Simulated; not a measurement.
# C2H3FGeO, SMILES FC=[C]1[O][GeH2]1: energies of removing a hydrogen

With the program, Python API.

Contents of `c2h3fgeo.xyz`:
```text
8

F     1.28700    0.28910    2.29700
C     0.34840    0.61120    1.29920
C     0.24810   -0.16410    0.21920
O     0.86140   -1.37640   -0.51500
Ge   -0.47870   -0.50830   -1.34030
H    -0.29740    1.49050    1.38460
H    -1.90010   -0.99170   -1.05780
H     0.02340    0.59250   -2.34260
```

Notebook, run cell by cell (the value of a cell's last expression is shown):

**Cell 1**
```python
import dft as az
```

**Cell 2**
```python
def energy(molecule, charge=0, unpaired=0):
    calc = (
        molecule.calculation()
        .basis(gaussian="cc-pVDZ")
        .functional("b3lyp")
    )
    if charge:
        calc = calc.charge(charge)
    if unpaired:
        calc = calc.spin("collinear", total=unpaired)
    return calc.run(threads=1).report["free_energy_ev"]
```

**Cell 3**
```python
def without(molecule, index):
    rest = az.Crystal.molecule()
    for i, site in enumerate(molecule.cartesian_sites):
        if i != index:
            rest = rest.atom(site.symbol, site.position_ang)
    return rest
```

**Cell 4**
```python
molecule = az.Crystal.molecule_from_extxyz("c2h3fgeo.xyz")
```

**Cell 5**
```python
whole = energy(molecule, 0)
hydrogen = energy(az.Crystal.molecule().atom("H", (0, 0, 0)), 0, 1)
print(f"E(molecule) = {whole:.5f} eV, E(H) = {hydrogen:.5f} eV")
for index in [5, 7]:
    radical = energy(without(molecule, index), 0, 1)
    print(f"H{index}: homolysis {23.060548 * (radical + hydrogen - whole):.1f} kcal/mol")
    anion = energy(without(molecule, index), -1)
    print(f"H{index}: loss of a proton {23.060548 * (anion - whole):.1f} kcal/mol")
```
Output:
```text
E(molecule) = -63401.73378 eV, E(H) = -13.63992 eV
H5: homolysis 117.5 kcal/mol
H5: loss of a proton 397.0 kcal/mol
H7: homolysis 78.1 kcal/mol
H7: loss of a proton 348.0 kcal/mol
```

Total energies depend on the basis set; only differences at equal settings carry meaning. The geometry is a force-field or estimated start, not a minimum of this method, and the basis set is short of its limit. All parts are taken at fixed geometry, without zero-point energy. b3lyp holds the VWN-RPA fit, as in Gaussian; the form of ORCA and Turbomole is b3lyp5. Anions want diffuse functions, which this basis lacks. It ran for 33 s on 1 thread of Arm Neoverse V1, with other jobs on the host, peak memory 0.33 GiB.

(Lines on the test bed's own set-up are left out of the output.)
